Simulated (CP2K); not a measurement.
**BSiH4ClO (SMILES [SiH3]OBCl), step by step**

Aim: a structure relaxation (singlet BSiH4ClO, GFN1-xTB), then energy and gradient (doublet BSiH4ClO+, GFN1-xTB), then a structure relaxation (doublet BSiH4ClO+, GFN1-xTB) of BClH4OSi. 

The results are computed with CP2K 2026.2.

3 further runs of the same task are left out: 1 that didn't finish, 2 set aside as unsound or not needed.

### 1 The structure to begin with

The species is BSiH4ClO (8 atoms), meant as a singlet with charge 0. As SMILES, `[SiH3]OBCl`. The coordinates come from a GFN2-xTB relaxation. This is one conformer, not always the lowest. The run starts from this shape.

Bond lengths: Si1–O2 1.632 Å, O2–B3 1.307 Å, B3–Cl4 1.726 Å, Si1–H5 1.460 Å, Si1–H6 1.460 Å, Si1–H7 1.462 Å, B3–H8 1.175 Å. Angles: Si1–O2–B3 152.9°, O2–B3–Cl4 120.7°, O2–Si1–H5 104.1°, O2–Si1–H6 102.0°, O2–Si1–H7 110.8°, O2–B3–H8 121.0°, Cl4–B3–H8 118.3°, H5–Si1–H6 114.5°, H5–Si1–H7 112.3°, H6–Si1–H7 112.3°.

### 2 A geometry optimisation at GFN1-xTB (run 1)

run.inp

```
&global
  project_name run
  run_type GEO_OPT
  print_level LOW
&end global
&force_eval
  method Quickstep
  &dft
    &qs
      method XTB
      eps_default 1.0E-10
      &xtb
        gfn_type TBLITE
        &tblite
          method GFN1
        &end tblite
        check_atomic_charges F
      &end xtb
    &end qs
    &poisson
      periodic NONE
      poisson_solver ANALYTIC
    &end poisson
    &scf
      scf_guess ATOMIC
      eps_scf 1.0E-06
      max_scf 150
      added_mos 2
      &diagonalization
        algorithm STANDARD
      &end diagonalization
      &mixing
        method DIRECT_P_MIXING
        alpha 0.4
      &end mixing
    &end scf
    &print
      &moments
        periodic F
        reference COM
        max_moment 1
      &end moments
      &mulliken OFF
      &end mulliken
      &hirshfeld OFF
      &end hirshfeld
    &end print
  &end dft
  &subsys
    &cell
      abc 14.8 16.3 14.4
      periodic NONE
    &end cell
    &coord
      Si     6.786020     9.627355     7.313620
      O      6.687900     8.063465     7.769980
      B      7.180360     6.862275     7.918950
      Cl     8.786340     6.498455     7.402270
      H      6.165380     9.651355     5.992080
      H      6.013660    10.296135     8.356470
      H      8.178040    10.072495     7.281200
      H      6.543570     6.003865     8.407920
    &end coord
  &end subsys
&end force_eval
&motion
  &geo_opt
    optimizer LBFGS
    max_iter 100
    max_force 4.5E-04
    rms_force 3.0E-04
  &end geo_opt
  &print
    &trajectory
      &each
        geo_opt 1
      &end each
    &end trajectory
    &forces ON
      &each
        geo_opt 1
      &end each
    &end forces
    &restart OFF
    &end restart
    &restart_history OFF
    &end restart_history
  &end print
&end motion
```

Launch:

```
$ OMP_NUM_THREADS=1 cp2k.psmp -i run.inp -o run.out
```

Standard output:

```text
CP2K| version string:                                       CP2K version 2026.2
[...]
 GLOBAL| Method name                                                        CP2K
[...]
 GLOBAL| Run type                                                        GEO_OPT
[...]
                             - Atoms:                                          8
[...]
                             - Spherical basis functions:                     34
[...]
 Number of electrons:                                                         24
[...]
  *** SCF run converged in    13 steps ***
[...]
 ENERGY| Total FORCE_EVAL ( QS ) energy [hartree]            -14.524937639801964
[...]
 OPT| Step number                                                              1
[...]
 OPT| Total energy [hartree]                                      -14.5268700988
[...]
 OPT| Step number                                                             21
[...]
 OPT| Total energy [hartree]                                      -14.5316306529
[...]
 OPT| Step number                                                             22
[...]
 OPT| Total energy [hartree]                                      -14.5316310300
[...]
 ***                    GEOMETRY OPTIMIZATION COMPLETED                      ***
[...]
  *** SCF run converged in     1 steps ***
[...]
  Fermi energy:                                                -0.28674727074927
[...]
 TB_DIPOLE| Moment [Debye]         -0.94211821       0.28023583       0.28862475
 TB_DIPOLE| Derivative [a.u.]       0.00000000       0.00000000       0.00000000
 ENERGY| Total FORCE_EVAL ( QS ) energy [hartree]            -14.531631030041645
[...]
```

Wall time 1.3 s (1 thread of Intel Xeon 6975P-C (Granite Rapids), shared host); peak memory 0.19 GiB.

Step by step:

| step | energy from the first frame kept (eV) | largest force (eV/Å) |
| --- | --- | --- |
| 1 | 0.0000 | 1.4276 |
| 2 | -0.0232 | 0.5417 |
| 3 | -0.0373 | 0.3341 |
| 4 | -0.0473 | 0.3285 |
| 5 | -0.0623 | 0.3133 |
| 6 | -0.0757 | 0.3571 |
| 7 | -0.0843 | 0.2197 |
| 8 | -0.0893 | 0.1377 |
| 9 | -0.0941 | 0.2230 |
| 10 | -0.0974 | 0.4364 |
| 11 | -0.1012 | 0.2119 |
| 12 | -0.1063 | 0.2456 |
| 13 | -0.1107 | 0.3158 |
| 14 | -0.1194 | 0.2676 |
| 15 | -0.1223 | 0.4176 |
| 16 | -0.1269 | 0.0809 |
| 17 | -0.1281 | 0.0647 |
| 18 | -0.1286 | 0.0633 |
| 19 | -0.1291 | 0.0454 |
| 20 | -0.1294 | 0.0988 |
| 21 | -0.1295 | 0.0119 |
| 22 | -0.1296 | 0.0090 |
| 23 | -0.1296 | 0.0090 |

After the run. Bond lengths: Si1–O2 1.629 Å, O2–B3 1.361 Å, B3–Cl4 1.750 Å, Si1–H5 1.447 Å, Si1–H6 1.448 Å, Si1–H7 1.448 Å, B3–H8 1.181 Å. Angles: Si1–O2–B3 175.8°, O2–B3–Cl4 119.1°, O2–Si1–H5 106.6°, O2–Si1–H6 107.4°, O2–Si1–H7 108.4°, O2–B3–H8 120.4°, Cl4–B3–H8 120.4°, H5–Si1–H6 111.8°, H5–Si1–H7 111.5°, H6–Si1–H7 111.0°.

### 3 The doublet cation: energy and forces at GFN1-xTB (run 2)

job.inp

```
&GLOBAL
    PROJECT_NAME job
    RUN_TYPE ENERGY_FORCE
    PRINT_LEVEL MEDIUM
&END

&FORCE_EVAL
    METHOD QS
    &DFT
        CHARGE 1
        MULTIPLICITY 2
        LSD T
        &QS
            METHOD XTB
            EPS_DEFAULT 1.0E-10
            &XTB
                GFN_TYPE TBLITE
                &TBLITE
                    METHOD GFN1
                &END
                CHECK_ATOMIC_CHARGES F
            &END
        &END
        &POISSON
            PERIODIC NONE
            POISSON_SOLVER ANALYTIC
        &END
        &SCF
            SCF_GUESS ATOMIC
            EPS_SCF 1.0E-06
            MAX_SCF 150
            ADDED_MOS 4
            &DIAGONALIZATION
                ALGORITHM STANDARD
            &END
            &MIXING
                METHOD DIRECT_P_MIXING
                ALPHA 0.4
            &END
            &SMEAR ON
                METHOD FERMI_DIRAC
                ELECTRONIC_TEMPERATURE [K] 300
            &END
        &END
        &PRINT
            &MOMENTS
                PERIODIC F
                REFERENCE COM
                MAX_MOMENT 1
            &END
            &MO ON
                ENERGIES T
                OCCUPATION_NUMBERS T
                NDIGITS 6
                &EACH
                    QS_SCF 0
                &END
                ADD_LAST NUMERIC
            &END
            &HIRSHFELD OFF
            &END
        &END
    &END
    &SUBSYS
        &CELL
            ABC [angstrom] 14.9 16.2 14.4
            PERIODIC NONE
        &END
        &COORD
            Si     6.819454     9.572091     7.282598
            O      7.031334     7.992435     7.617797
            B      7.307328     6.687136     7.886031
            Cl     8.882137     6.046547     7.471477
            H      6.138958     9.635236     6.007601
            H      6.017863    10.136298     8.348015
            H      8.120293    10.204160     7.220645
            H      6.494479     5.995840     8.392399
        &END
    &END
    &PRINT
        &FORCES ON
        &END
    &END
&END
```

Launch:

```
$ OMP_NUM_THREADS=1 cp2k.psmp -i job.inp -o job.out
```

Standard output:

```text
CP2K| version string:                                       CP2K version 2026.2
 CP2K| Input file name                                                   job.inp

[... 61 lines left out ...]
 xTB| tblite SCC mixer min weight:                                     1.000E+00
[... 1 line left out ...]
 xTB| tblite SCC mixer weight factor:                                  1.000E-02
[... 312 lines left out ...]
  Core Hamiltonian energy:                                    -14.12561062231963
[... 1 line left out ...]
  Electrostatic energy:                                         0.16887209425126
[... 1 line left out ...]
  Non-self consistent dispersion energy:                       -0.00236409981503
[... 2 lines left out ...]
  Fermi energy:                                                -0.58655561580274
[... 1 line left out ...]
  Total energy:                                               -13.87704226302353
  Total energy (extrapolated to T->0):                        -13.87703310266469

 *******************************************************************************
 *   ___                                                                       *
 *  /   \                                                                      *
 * [ABORT]                                                                     *
 *  \___/     SCF run NOT converged. To continue the calculation regardless,   *
 *    |             please set the keyword IGNORE_CONVERGENCE_FAILURE.         *
 *  O/|                                                                        *
 * /| |                                                                        *
 * / \                                                            qs_scf.F:702 *
 *******************************************************************************

 ===== Routine Calling Stack =====

            4 scf_env_do_scf
            3 qs_energies
            2 qs_forces
            1 CP2K
```

It took 1.2 s on 1 thread of Intel Xeon 6975P-C (Granite Rapids), shared host; peak memory 0.18 GiB.

The run stopped without converging.

### 4 The doublet cation: a geometry optimisation at GFN1-xTB (run 3)

gas.inp

```
&GLOBAL
  PROJECT gas
  RUN_TYPE GEO_OPT
  PRINT_LEVEL LOW
&END GLOBAL

&MOTION
  &GEO_OPT
    OPTIMIZER LBFGS
    MAX_ITER 100
    MAX_FORCE 4.5E-04
    RMS_FORCE 3.0E-04
  &END GEO_OPT
  &PRINT
    &TRAJECTORY
      &EACH
        GEO_OPT 1
      &END EACH
    &END TRAJECTORY
    &FORCES ON
      &EACH
        GEO_OPT 1
      &END EACH
    &END FORCES
    &RESTART OFF
    &END RESTART
    &RESTART_HISTORY OFF
    &END RESTART_HISTORY
  &END PRINT
&END MOTION

&FORCE_EVAL
  METHOD Quickstep
  &DFT
    CHARGE 1
    MULTIPLICITY 2
    LSD T
    &QS
      METHOD XTB
      EPS_DEFAULT 1.0E-10
      &XTB
        GFN_TYPE TBLITE
        &TBLITE
          METHOD GFN1
        &END TBLITE
        CHECK_ATOMIC_CHARGES F
      &END XTB
    &END QS
    &POISSON
      PERIODIC NONE
      POISSON_SOLVER ANALYTIC
    &END POISSON
    &SCF
      SCF_GUESS ATOMIC
      EPS_SCF 1.0E-06
      MAX_SCF 150
      ADDED_MOS 4
      &DIAGONALIZATION
        ALGORITHM STANDARD
      &END DIAGONALIZATION
      &MIXING
        METHOD DIRECT_P_MIXING
        ALPHA 0.4
      &END MIXING
      &SMEAR ON
        METHOD FERMI_DIRAC
        ELECTRONIC_TEMPERATURE [K] 300
      &END SMEAR
    &END SCF
    &PRINT
      &MOMENTS
        PERIODIC F
        REFERENCE COM
        MAX_MOMENT 1
      &END MOMENTS
      &MULLIKEN OFF
      &END MULLIKEN
      &HIRSHFELD OFF
      &END HIRSHFELD
    &END PRINT
  &END DFT
  &SUBSYS
    &CELL
      ABC [angstrom] 14.9 16.2 14.4
      PERIODIC NONE
    &END CELL
    &COORD
      Si     6.819454     9.572091     7.282598
      O      7.031334     7.992435     7.617797
      B      7.307328     6.687136     7.886031
      Cl     8.882137     6.046547     7.471477
      H      6.138958     9.635236     6.007601
      H      6.017863    10.136298     8.348015
      H      8.120293    10.204160     7.220645
      H      6.494479     5.995840     8.392399
    &END COORD
  &END SUBSYS
&END FORCE_EVAL
```

Launch:

```
$ OMP_NUM_THREADS=1 cp2k.psmp -i gas.inp -o gas.out
```

Standard output:

```text
CP2K| version string:                                       CP2K version 2026.2
 CP2K| Input file name                                                   gas.inp

[... 98 lines left out ...]
  Step     Update method      Time    Convergence         Total energy    Change
[... 154 lines left out ...]
  Core Hamiltonian energy:                                    -14.12561062231963
  Repulsive potential energy:                                   0.09212285044574
  Electrostatic energy:                                         0.16887209425126
  Self-consistent dispersion energy:                            0.00000000000000
  Non-self consistent dispersion energy:                       -0.00236409981503
[... 1 line left out ...]
  Electronic entropic energy:                                  -0.00001832071768
  Fermi energy:                                                -0.58655561580274
[... 1 line left out ...]
  Total energy:                                               -13.87704226302353
  Total energy (extrapolated to T->0):                        -13.87703310266469

 *******************************************************************************
 *   ___                                                                       *
 *  /   \                                                                      *
 * [ABORT]                                                                     *
 *  \___/     SCF run NOT converged. To continue the calculation regardless,   *
 *    |             please set the keyword IGNORE_CONVERGENCE_FAILURE.         *
 *  O/|                                                                        *
 * /| |                                                                        *
 * / \                                                            qs_scf.F:702 *
 *******************************************************************************

 ===== Routine Calling Stack =====

            8 scf_env_do_scf
            7 qs_energies
            6 qs_forces
            5 cp_eval_at
            4 cp_opt_gopt_step
            3 geoopt_lbfgs
            2 cp_geo_opt
            1 CP2K
```

Wall time 1.1 s (1 thread of Intel Xeon 6975P-C (Granite Rapids), shared host); peak memory 0.18 GiB.

No converged result was reached.

### 5 Outcome

| quantity | value |
| --- | --- |
| run 1, GFN1-xTB: total energy at the end | -14.53163 Eh |
| run 1, GFN1-xTB: dipole moment (from atomic charges alone) | 1.02 D |
| doublet cation, run 2 | no result (not converged) |
| doublet cation, run 3 | no result (not converged) |

What this shows: The dipole (run 1, GFN1-xTB) comes from point charges on the atoms alone, without atomic dipoles, so it is partial. The optimisation (run 1, GFN1-xTB) took 22 steps and changed the energy by -0.182 eV. 2 of the 3 runs did not end normally.
